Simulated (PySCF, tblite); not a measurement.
# C3H6F3P: changes of charge, electronic excitations, EPR parameters

Aim: compute the changes of charge, electronic excitations, EPR parameters of C3H6F3P (`CP(C)C(F)(F)F`).

Computed with tblite 0.8.0 and PySCF 2.14.0 and routines of our own; the level stands in each step. Atoms count from 0.

### 1 The starting structure

13 atoms, charge 0, multiplicity 1; geometry from: start built from the parent or by distance geometry.

### 2 Optimising the geometry with GFN2-xTB

Job settings and geometry (Å):

```
{"job": {"kind": "relax", "xc": "GFN2-xTB", "basis": "xTB"}, "charge": 0, "multiplicity": 1}
C      0.064800     1.600400    -0.129800
P      0.412800     0.064700     0.743700
C     -1.201200    -0.752600     0.750500
C      1.252300    -0.842000    -0.507300
F      1.409000    -2.086600     0.019700
F      2.401300    -0.228800    -0.688400
F      0.473800    -0.829600    -1.576100
H     -0.463300     1.436100    -1.063400
H     -0.574900     2.247200     0.489100
H      0.959800     2.151700    -0.341700
H     -1.917500    -0.211800     1.396200
H     -1.666300    -0.775100    -0.254600
H     -1.159500    -1.772600     1.126500
```

Run with:

```bash
$ OMP_NUM_THREADS=1 python redox_run.py task.json out
```

The driver reads the jobs from task.json and runs them one after another.

Standard output:

```text
step      E/eV     max force
  0    -712.32607    4.696
  1    -712.71502    2.370
  2    -712.93255    0.786
  3    -712.97651    0.521
  4    -712.99808    0.390
  5    -713.00770    0.232
  6    -713.01507    0.216
  7    -713.02107    0.262
  8    -713.02587    0.246
  9    -713.02794    0.118
 10    -713.02864    0.051
 11    -713.02901    0.050
 12    -713.02933    0.047
 13    -713.02955    0.039
 14    -713.02970    0.033
 15    -713.02986    0.044
 16    -713.03009    0.065
 17    -713.03033    0.058
 18    -713.03048    0.029
 19    -713.03057    0.020
 20    -713.03063    0.021
 21    -713.03068    0.020
 22    -713.03071    0.014
 23    -713.03072    0.010
 24    -713.03073    0.009
```

Step by step:

```csv
step,energy from step 0 (eV),largest force (eV/Å)
0,0.0000,4.6958
1,-0.3890,2.3698
2,-0.6065,0.7859
3,-0.6504,0.5206
4,-0.6720,0.3900
5,-0.6816,0.2316
6,-0.6890,0.2162
7,-0.6950,0.2616
8,-0.6998,0.2464
9,-0.7019,0.1178
10,-0.7026,0.0511
11,-0.7029,0.0496
12,-0.7033,0.0469
13,-0.7035,0.0392
14,-0.7036,0.0335
15,-0.7038,0.0438
16,-0.7040,0.0645
17,-0.7043,0.0581
18,-0.7044,0.0293
19,-0.7045,0.0203
20,-0.7046,0.0208
21,-0.7046,0.0200
22,-0.7046,0.0145
23,-0.7047,0.0102
24,-0.7047,0.0094
```

Distances of close pairs at the start and the end, largest changes first:

```csv
bond,before (Å),after (Å),change (Å)
P1–C3,1.758,1.888,+0.130
C0–P1,1.801,1.844,+0.043
P1–C2,1.809,1.844,+0.035
C3–F5,1.315,1.340,+0.026
C3–F6,1.322,1.346,+0.024
C3–F4,1.361,1.340,-0.020
C2–H11,1.108,1.089,-0.018
C2–H10,1.106,1.088,-0.017
```

The next job starts from the end point, and lists it.

### 3 Harmonic vibrations with GFN2-xTB

Job settings and geometry (Å):

```
{"job": {"kind": "ir", "xc": "GFN2-xTB", "basis": "xTB"}, "charge": 0, "multiplicity": 1}
C      0.032293     1.630137    -0.114750
P      0.372901     0.138196     0.913739
C     -1.243967    -0.735307     0.762598
C      1.225533    -0.832181    -0.463729
F      1.444478    -2.101880    -0.094150
F      2.416639    -0.295299    -0.763647
F      0.533264    -0.886820    -1.616730
H     -0.468049     1.368751    -1.046492
H     -0.597527     2.302957     0.463910
H      0.972298     2.136402    -0.328896
H     -1.964849    -0.225588     1.398811
H     -1.601366    -0.740901    -0.266490
H     -1.130424    -1.757495     1.120369
```

Standard output:

```text
mode    cm-1     km/mol
  1      53.5      0.53
  2     134.9      0.98
  3     174.4      0.44
  4     175.3      1.62
  5     195.9      4.59
  6     243.6      0.75
  7     288.9      1.93
  8     315.4      2.93
  9     409.3     29.06
 10     472.2      5.42
 11     474.1      7.03
 12     665.0      8.58
 13     720.5      7.02
 14     754.8     24.44
 15     828.6     15.43
 16     868.1     11.65
 17     903.5     46.77
 18     945.2     22.79
 19    1037.9    255.72
 20    1057.7    233.79
 21    1093.2    176.73
 22    1317.7      0.76
 23    1323.6      0.63
 24    1421.2      1.82
 25    1432.3     11.36
 26    1438.9      7.38
 27    1446.4      5.77
 28    2993.4      1.66
 29    2997.4      1.61
 30    3013.6      0.93
 31    3017.0      5.94
 32    3021.4      0.02
 33    3023.3     11.59
ZPE 228.834  H(298)-E 254.703  G(298)-E 141.621 kJ/mol  S 379.28 J/(mol K)
```

The strongest bands and the atoms that carry them (share of the mass-weighted mode):

```csv
cm⁻¹,km/mol,atoms
409,29.1,"P1 55 %, F6 19 %"
755,24.4,"P1 31 %, C0 25 %, C2 25 %"
829,15.4,"H9 25 %, H12 25 %, H7 10 %, H11 10 %"
904,46.8,"H8 22 %, H10 22 %"
945,22.8,"H7 20 %, H11 20 %, H12 14 %, H9 13 %"
1038,255.7,"C3 71 %, F6 19 %"
1058,233.8,"C3 72 %, F5 14 %, F4 14 %"
1093,176.7,"C3 69 %, F4 12 %, F5 12 %"
```

### 4 Geometry optimisation at PBE0-D3(BJ)/def2-SVP

The job, as its differences from that of step 3:

```diff
@@ -1,2 +1,2 @@
-{"job": {"kind": "ir", "xc": "GFN2-xTB", "basis": "xTB"}, "charge": 0, "multiplicity": 1}
+{"job": {"xc": "PBE0", "basis": "def2-SVP", "d3": "d3bj", "grid": 1, "kind": "geom"}, "charge": 0, "multiplicity": 1}
 C      0.032293     1.630137    -0.114750
```

Standard output:

```text
step   0  E = -757.85540270  max force = 0.006813
step   1  E = -757.85625550  max force = 0.002830
step   2  E = -757.85629309  max force = 0.000976
step   3  E = -757.85630679  max force = 0.000816
step   4  E = -757.85632136  max force = 0.000381
optimisation converged
```

Run time: 33 s. Hardware: 1 thread of Arm Neoverse V1, shared host.

The steps of the relaxation:

```csv
step,energy from step 0 (eV),largest force component (eV/Å)
0,0.0000,0.3503
1,-0.0232,0.1455
2,-0.0242,0.0502
3,-0.0246,0.0420
4,-0.0250,0.0196
```

Close pairs (by a distance rule), those that changed most:

```csv
bond,before (Å),after (Å),change (Å)
C2–H10,1.088,1.100,+0.012
C0–H8,1.088,1.100,+0.011
C2–H12,1.089,1.099,+0.010
C0–H7,1.089,1.100,+0.010
C0–H9,1.089,1.099,+0.010
C2–H11,1.089,1.100,+0.010
C3–F6,1.346,1.342,-0.004
C3–F4,1.340,1.337,-0.004
```

The end geometry stands in the next job.

```csv
at the end point,value
"rotational constants (GHz, main isotopes)","2.905, 1.847, 1.556"
dipole moment (D),2.38
```

### 5 Harmonic vibrations (C₃H₆F₃P): PBE0-D3(BJ)/def2-SVP

Job settings and geometry (Å):

```
{"job": {"xc": "PBE0", "basis": "def2-SVP", "d3": "d3bj", "grid": 2, "kind": "hessian"}, "charge": 0, "multiplicity": 1}
C      0.004757     1.640868    -0.097078
P      0.376726     0.118533     0.876841
C     -1.234772    -0.774170     0.776024
C      1.251815    -0.817452    -0.506583
F      1.554814    -2.058206    -0.112777
F      2.390784    -0.197829    -0.834666
F      0.530091    -0.930036    -1.632497
H     -0.498203     1.422331    -1.050484
H     -0.633634     2.299882     0.508872
H      0.945764     2.173043    -0.296760
H     -1.954145    -0.269022     1.436921
H     -1.639072    -0.805418    -0.246221
H     -1.101439    -1.800797     1.146076
```

Standard output:

```text
coarse grid: 11864 points
cycle   1  E = -757.6179785147  dE =  7.673e-01  |g| = 8.885e-01  |ddm| = 3.546e+00
cycle   2  E = -757.4660204306  dE =  1.520e-01  |g| = 1.308e+00  |ddm| = 1.457e+00
cycle   3  E = -757.7623408759  dE = -2.963e-01  |g| = 5.327e-02  |ddm| = 9.103e-01
cycle   4  E = -757.7629283965  dE = -5.875e-04  |g| = 2.592e-02  |ddm| = 9.273e-02
cycle   5  E = -757.7630944597  dE = -1.661e-04  |g| = 5.791e-03  |ddm| = 2.908e-02
cycle   6  E = -757.7631035952  dE = -9.136e-06  |g| = 1.285e-03  |ddm| = 8.577e-03
final grid: 112600 points
cycle   7  E = -757.8562704528  dE = -2.735e-05  |g| = 9.269e-03  |ddm| = 2.747e-02
cycle   8  E = -757.8562601962  dE =  1.026e-05  |g| = 1.164e-02  |ddm| = 1.698e-02
cycle   9  E = -757.8562903120  dE = -3.012e-05  |g| = 5.557e-04  |ddm| = 9.581e-03
cycle  10  E = -757.8562903686  dE = -5.666e-08  |g| = 1.985e-04  |ddm| = 7.962e-04
cycle  11  E = -757.8562903757  dE = -7.094e-09  |g| = 5.021e-05  |ddm| = 1.862e-04
cycle  12  E = -757.8562903763  dE = -5.930e-10  |g| = 9.878e-06  |ddm| = 7.004e-05
cycle  13  E = -757.8562903763  dE = -2.478e-11  |g| = 2.920e-06  |ddm| = 1.861e-05
converged SCF energy = -757.8562903763

mode    cm-1
  1      60.7
  2     145.6
  3     171.6
  4     179.6
  5     200.4
  6     250.3
  7     329.5
  8     336.4
  9     430.3
 10     548.6
 11     550.6
 12     688.3
 13     732.8
 14     762.4
 15     820.2
 16     869.5
 17     909.9
 18     962.1
 19    1194.1
 20    1213.7
 21    1220.2
 22    1288.1
 23    1306.8
 24    1426.5
 25    1434.9
 26    1439.5
 27    1447.9
 28    3063.9
 29    3065.4
 30    3177.8
 31    3178.8
 32    3182.3
 33    3183.2
ZPE 237.889  H(298)-E 262.939  G(298)-E 151.360 kJ/mol  S 374.24 J/(mol K)
```

It took 5.1 min on 1 thread of Arm Neoverse V1, shared host; peak memory 1.9 GiB.

Zero-point energy 237.89 kJ/mol (xTB gave 228.83).

### 6 Single point (C₃H₆F₃P): wB97X-D3(BJ)/ma-def2-TZVP

Geometry: PBE0-D3(BJ)/def2-SVP.

The job, as its differences from that of step 5:

```diff
@@ -1,2 +1,2 @@
-{"job": {"xc": "PBE0", "basis": "def2-SVP", "d3": "d3bj", "grid": 2, "kind": "hessian"}, "charge": 0, "multiplicity": 1}
+{"job": {"kind": "sp", "xc": "wB97X", "basis": "ma-def2-TZVP", "d3": "d3bj", "grid": 2}, "charge": 0, "multiplicity": 1}
 C      0.004757     1.640868    -0.097078
```

Standard output:

```text
coarse grid: 11864 points
cycle   1  E = -758.9475803743  dE =  9.768e-01  |g| = 9.696e-01  |ddm| = 2.496e+00
cycle   2  E = -758.9386651412  dE =  8.915e-03  |g| = 1.111e+00  |ddm| = 9.409e-01
cycle   3  E = -759.1158656338  dE = -1.772e-01  |g| = 4.733e-02  |ddm| = 4.571e-01
cycle   4  E = -759.1164637074  dE = -5.981e-04  |g| = 2.153e-02  |ddm| = 6.230e-02
cycle   5  E = -759.1165750888  dE = -1.114e-04  |g| = 5.433e-03  |ddm| = 2.256e-02
cycle   6  E = -759.1165850001  dE = -9.911e-06  |g| = 1.404e-03  |ddm| = 8.030e-03
final grid: 112600 points
cycle   7  E = -759.1203570288  dE = -8.256e-05  |g| = 7.318e-03  |ddm| = 3.805e-02
cycle   8  E = -759.1203583928  dE = -1.364e-06  |g| = 6.721e-03  |ddm| = 6.126e-03
cycle   9  E = -759.1203642707  dE = -5.878e-06  |g| = 6.173e-04  |ddm| = 2.699e-03
cycle  10  E = -759.1203643356  dE = -6.490e-08  |g| = 2.254e-04  |ddm| = 5.529e-04
cycle  11  E = -759.1203643497  dE = -1.408e-08  |g| = 4.467e-05  |ddm| = 2.330e-04
cycle  12  E = -759.1203643507  dE = -9.695e-10  |g| = 1.692e-05  |ddm| = 9.283e-05
converged SCF energy = -759.1203643507
```

Run time: 20 s. Hardware: 1 thread of Arm Neoverse V1, shared host; peak memory 1.2 GiB.

### 7 Single point (C₃H₆F₃P+ (doublet)): wB97X-D3(BJ)/ma-def2-TZVP

Geometry: PBE0-D3(BJ)/def2-SVP, that of another charge or spin state.

The job, as its differences from that of step 6:

```diff
@@ -1,2 +1,2 @@
-{"job": {"kind": "sp", "xc": "wB97X", "basis": "ma-def2-TZVP", "d3": "d3bj", "grid": 2}, "charge": 0, "multiplicity": 1}
+{"job": {"kind": "sp", "xc": "wB97X", "basis": "ma-def2-TZVP", "d3": "d3bj", "grid": 2}, "charge": 1, "multiplicity": 2}
 C      0.004757     1.640868    -0.097078
```

Standard output:

```text
final grid: 112600 points
cycle   1  E = -758.7545859896  dE = -3.393e-02  |g| = 1.588e-01  |ddm| = 5.004e-01
cycle   2  E = -758.7610412014  dE = -6.455e-03  |g| = 1.230e-01  |ddm| = 2.599e-01
cycle   3  E = -758.7662886348  dE = -5.247e-03  |g| = 2.237e-02  |ddm| = 8.939e-02
cycle   4  E = -758.7664603890  dE = -1.718e-04  |g| = 5.231e-03  |ddm| = 1.296e-02
cycle   5  E = -758.7664973968  dE = -3.701e-05  |g| = 1.885e-03  |ddm| = 9.579e-03
cycle   6  E = -758.7665051511  dE = -7.754e-06  |g| = 7.747e-04  |ddm| = 4.235e-03
cycle   7  E = -758.7665066959  dE = -1.545e-06  |g| = 3.954e-04  |ddm| = 1.749e-03
cycle   8  E = -758.7665071825  dE = -4.867e-07  |g| = 2.245e-04  |ddm| = 1.108e-03
cycle   9  E = -758.7665073249  dE = -1.423e-07  |g| = 1.226e-04  |ddm| = 5.536e-04
cycle  10  E = -758.7665073917  dE = -6.680e-08  |g| = 7.482e-05  |ddm| = 3.969e-04
cycle  11  E = -758.7665074298  dE = -3.817e-08  |g| = 3.312e-05  |ddm| = 4.356e-04
cycle  12  E = -758.7665074346  dE = -4.814e-09  |g| = 1.478e-05  |ddm| = 1.559e-04
converged SCF energy = -758.7665074346
```

It took 39 s on 1 thread of Arm Neoverse V1, shared host; peak memory 1.5 GiB.

### 8 Geometry optimisation with GFN2-xTB

This step treats C₃H₆F₃P+ (doublet), labelled `C[P+](C)C(F)(F)F` (the label fixes atoms and charge, not where charge and spin sit).

Job settings and geometry (Å):

```
{"job": {"kind": "relax", "xc": "GFN2-xTB", "basis": "xTB"}, "charge": 1, "multiplicity": 2}
C      0.021000     1.634800    -0.102400
P      0.366000     0.127200     0.853800
C     -1.217300    -0.781800     0.779200
C      1.249300    -0.802800    -0.527200
F      1.551600    -2.062000    -0.101400
F      2.379800    -0.199600    -0.843400
F      0.530500    -0.924200    -1.643500
H     -0.486800     1.431300    -1.045500
H     -0.624600     2.293000     0.507600
H      0.936400     2.170400    -0.291500
H     -1.961100    -0.273000     1.430000
H     -1.647500    -0.812100    -0.246300
H     -1.112600    -1.798500     1.162700
```

Standard output:

```text
step      E/eV     max force
  0    -698.75267    2.393
  1    -698.92338    1.541
  2    -699.00778    0.892
  3    -699.04170    0.521
  4    -699.05992    0.256
  5    -699.06858    0.251
  6    -699.07886    0.230
  7    -699.08712    0.235
  8    -699.09459    0.225
  9    -699.09985    0.164
 10    -699.10328    0.179
 11    -699.10545    0.163
 12    -699.10760    0.119
 13    -699.10999    0.121
 14    -699.11256    0.153
 15    -699.11543    0.242
 16    -699.11850    0.247
 17    -699.12096    0.155
 18    -699.12223    0.077
 19    -699.12270    0.048
 20    -699.12295    0.048
 21    -699.12316    0.038
 22    -699.12336    0.044
 23    -699.12352    0.041
 24    -699.12365    0.034
 25    -699.12372    0.020
 26    -699.12378    0.021
 27    -699.12382    0.018
 28    -699.12385    0.014
 29    -699.12387    0.012
 30    -699.12388    0.014
 31    -699.12390    0.015
 32    -699.12392    0.019
 33    -699.12395    0.021
 34    -699.12399    0.023
 35    -699.12404    0.021
 36    -699.12410    0.024
 37    -699.12417    0.025
 38    -699.12424    0.021
 39    -699.12426    0.012
 40    -699.12428    0.010
 41    -699.12429    0.009
```

Along the way: (not every step is listed)

```csv
step,energy from step 0 (eV),largest force (eV/Å)
0,0.0000,2.3930
1,-0.1707,1.5413
2,-0.2551,0.8917
3,-0.2890,0.5211
4,-0.3073,0.2557
5,-0.3159,0.2514
6,-0.3262,0.2297
7,-0.3345,0.2353
8,-0.3419,0.2251
10,-0.3506,0.1791
12,-0.3549,0.1185
14,-0.3599,0.1531
16,-0.3658,0.2474
18,-0.3696,0.0768
20,-0.3703,0.0478
22,-0.3707,0.0444
24,-0.3710,0.0337
26,-0.3711,0.0211
28,-0.3712,0.0136
30,-0.3712,0.0139
32,-0.3713,0.0187
34,-0.3713,0.0226
36,-0.3714,0.0241
37,-0.3715,0.0248
38,-0.3716,0.0206
39,-0.3716,0.0122
40,-0.3716,0.0102
41,-0.3716,0.0090
```

Close pairs (by a distance rule), those that changed most:

```csv
bond,before (Å),after (Å),change (Å)
C3–F4,1.363,1.314,-0.049
P1–C3,1.885,1.925,+0.040
C2–H10,1.112,1.091,-0.021
P1–C2,1.827,1.809,-0.018
C2–H11,1.112,1.096,-0.016
C0–H9,1.077,1.093,+0.015
C0–H8,1.105,1.090,-0.015
C0–P1,1.818,1.808,-0.010
```

The next job starts from the end point, and lists it.

### 9 Vibrational analysis with GFN2-xTB

Job settings and geometry (Å):

```
{"job": {"kind": "ir", "xc": "GFN2-xTB", "basis": "xTB"}, "charge": 1, "multiplicity": 2}
C      0.020779     1.739117    -0.106223
P      0.238213     0.123551     0.676928
C     -1.291307    -0.830807     0.824688
C      1.324793    -0.874620    -0.559553
F      1.574338    -2.087214    -0.118304
F      2.441118    -0.236223    -0.835612
F      0.584886    -0.957468    -1.670091
H     -0.445721     1.599037    -1.088085
H     -0.621276     2.375176     0.503896
H      0.985014     2.235900    -0.238738
H     -1.999784    -0.318089     1.476134
H     -1.737959    -0.943485    -0.169847
H     -1.088385    -1.822176     1.237019
```

Standard output:

```text
mode    cm-1     km/mol
  1      32.8      0.41
  2     109.1      2.11
  3     123.0      2.03
  4     133.9      2.04
  5     153.1      6.81
  6     186.2      0.51
  7     271.9      4.46
  8     281.4      2.82
  9     385.6     29.31
 10     463.6     12.29
 11     464.0      6.93
 12     653.5     46.93
 13     726.9      1.00
 14     786.4     15.61
 15     797.2      8.66
 16     861.2     60.83
 17     881.0     17.67
 18     921.8    121.80
 19    1006.1    202.64
 20    1095.7    318.85
 21    1154.2    236.64
 22    1287.5     27.62
 23    1287.7     43.90
 24    1323.1      6.33
 25    1334.7     27.20
 26    1367.0     13.73
 27    1376.6     53.30
 28    2924.2     25.19
 29    2928.6     57.79
 30    2983.4     50.66
 31    2984.1      6.47
 32    3004.4     19.42
 33    3007.0     33.79
ZPE 223.085  H(298)-E 250.355  G(298)-E 131.588 kJ/mol  S 398.35 J/(mol K)
```

The strongest bands and the atoms that carry them (share of the mass-weighted mode):

```csv
cm⁻¹,km/mol,atoms
861,60.8,"P1 17 %, H9 15 %, H12 15 %, C0 12 %"
922,121.8,"H12 17 %, H9 16 %, H8 11 %, H10 11 %"
1006,202.6,"C3 56 %, F6 24 %"
1096,318.9,"C3 68 %, F5 14 %, F4 12 %"
1154,236.6,"C3 70 %, F4 16 %, F5 14 %"
1377,53.3,"H12 23 %, H10 23 %, H9 22 %, H8 21 %"
2929,57.8,"H11 49 %, H7 44 %"
2983,50.7,"H9 74 %, H12 19 %"
```

### 10 Relaxing the molecule at PBE0-D3(BJ)/def2-SVP

This step treats C₃H₆F₃P+ (doublet), labelled `C[P+](C)C(F)(F)F` (the label fixes atoms and charge, not where charge and spin sit).

The job, as its differences from that of step 9:

```diff
@@ -1,2 +1,2 @@
-{"job": {"kind": "ir", "xc": "GFN2-xTB", "basis": "xTB"}, "charge": 1, "multiplicity": 2}
+{"job": {"xc": "PBE0", "basis": "def2-SVP", "d3": "d3bj", "grid": 1, "kind": "geom"}, "charge": 1, "multiplicity": 2}
 C      0.020779     1.739117    -0.106223
```

Standard output:

```text
step   0  E = -757.53593128  max force = 0.021601
step   1  E = -757.53883870  max force = 0.008836
step   2  E = -757.53909054  max force = 0.002998
step   3  E = -757.53917607  max force = 0.001371
step   4  E = -757.53919446  max force = 0.000854
step   5  E = -757.53920033  max force = 0.001075
step   6  E = -757.53920729  max force = 0.002330
step   7  E = -757.53921667  max force = 0.002155
step   8  E = -757.53922906  max force = 0.000735
step   9  E = -757.53923538  max force = 0.000441
optimisation converged
```

Run time: 1.7 min. Hardware: 1 thread of Arm Neoverse V1, shared host; peak memory 0.58 GiB.

The steps of the relaxation:

```csv
step,energy from step 0 (eV),largest force component (eV/Å)
0,0.0000,1.1108
1,-0.0791,0.4544
2,-0.0860,0.1542
3,-0.0883,0.0705
4,-0.0888,0.0439
5,-0.0890,0.0553
6,-0.0891,0.1198
7,-0.0894,0.1108
8,-0.0897,0.0378
9,-0.0899,0.0227
```

Close pairs (by a distance rule), those that changed most:

```csv
bond,before (Å),after (Å),change (Å)
P1–C3,1.925,1.895,-0.030
P1–C2,1.809,1.788,-0.020
C0–P1,1.808,1.789,-0.020
C3–F6,1.337,1.323,-0.014
C0–H8,1.090,1.100,+0.010
C2–H10,1.091,1.100,+0.010
C2–H11,1.096,1.106,+0.010
C0–H7,1.096,1.106,+0.010
```

The end geometry stands in the next job.

```csv
at the end point,value
"rotational constants (GHz, main isotopes)","2.917, 1.804, 1.444"
⟨S²⟩,0.753
```

### 11 Harmonic vibrations (C3H6F3P+ (doublet), C[P+](C)C(F)(F)F): PBE0-D3(BJ)/def2-SVP

Job settings and geometry (Å):

```
{"job": {"xc": "PBE0", "basis": "def2-SVP", "d3": "d3bj", "grid": 2, "kind": "hessian"}, "charge": 1, "multiplicity": 2}
C      0.026816     1.746103    -0.241365
P      0.179837     0.139372     0.529350
C     -1.335972    -0.749773     0.861474
C      1.331559    -0.951776    -0.507313
F      1.566001    -2.070787     0.137920
F      2.447754    -0.300914    -0.741118
F      0.710710    -1.209021    -1.646985
H     -0.415887     1.613101    -1.245921
H     -0.619661     2.396759     0.366639
H      1.026538     2.196651    -0.338683
H     -1.997333    -0.145900     1.500890
H     -1.837024    -0.958100    -0.102068
H     -1.095642    -1.700158     1.362328
```

Standard output:

```text
coarse grid: 11864 points
cycle   1  E = -757.2753413916  dE =  1.277e+00  |g| = 6.657e-01  |ddm| = 2.565e+00
cycle   2  E = -757.0859555877  dE =  1.894e-01  |g| = 1.018e+00  |ddm| = 1.266e+00
cycle   3  E = -757.4469797650  dE = -3.610e-01  |g| = 3.752e-02  |ddm| = 7.387e-01
cycle   4  E = -757.4474584317  dE = -4.787e-04  |g| = 2.080e-02  |ddm| = 5.328e-02
cycle   5  E = -757.4476518480  dE = -1.934e-04  |g| = 6.516e-03  |ddm| = 2.569e-02
cycle   6  E = -757.4476715914  dE = -1.974e-05  |g| = 2.098e-03  |ddm| = 6.930e-03
cycle   7  E = -757.4476745699  dE = -2.978e-06  |g| = 9.811e-04  |ddm| = 3.429e-03
final grid: 112600 points
cycle   8  E = -757.5391089250  dE = -2.547e-05  |g| = 6.054e-03  |ddm| = 1.627e-02
cycle   9  E = -757.5391032905  dE =  5.635e-06  |g| = 7.127e-03  |ddm| = 1.127e-02
cycle  10  E = -757.5391266346  dE = -2.334e-05  |g| = 4.666e-04  |ddm| = 6.088e-03
cycle  11  E = -757.5391267148  dE = -8.024e-08  |g| = 1.239e-04  |ddm| = 5.031e-04
cycle  12  E = -757.5391267241  dE = -9.307e-09  |g| = 4.932e-05  |ddm| = 1.896e-04
cycle  13  E = -757.5391267261  dE = -1.942e-09  |g| = 1.872e-05  |ddm| = 8.987e-05
cycle  14  E = -757.5391267264  dE = -3.538e-10  |g| = 9.060e-06  |ddm| = 4.823e-05
cycle  15  E = -757.5391267265  dE = -5.411e-11  |g| = 3.028e-06  |ddm| = 1.617e-05
converged SCF energy = -757.5391267265

mode    cm-1
  1      38.0
  2     131.9
  3     135.4
  4     145.7
  5     166.5
  6     209.5
  7     307.8
  8     316.8
  9     408.6
 10     545.7
 11     552.0
 12     703.1
 13     772.6
 14     788.1
 15     804.5
 16     873.0
 17     899.0
 18     962.2
 19    1166.6
 20    1271.7
 21    1276.1
 22    1299.3
 23    1319.9
 24    1378.3
 25    1392.8
 26    1395.3
 27    1410.6
 28    3035.8
 29    3040.3
 30    3155.7
 31    3157.8
 32    3192.2
 33    3193.0
ZPE 235.938  H(298)-E 261.918  G(298)-E 145.847 kJ/mol  S 389.30 J/(mol K)
```

Wall time 11 min (1 thread of Arm Neoverse V1, shared host); peak memory 2.1 GiB.

Zero-point energy 235.94 kJ/mol (xTB gave 223.09).

[end of part 1 of 2]
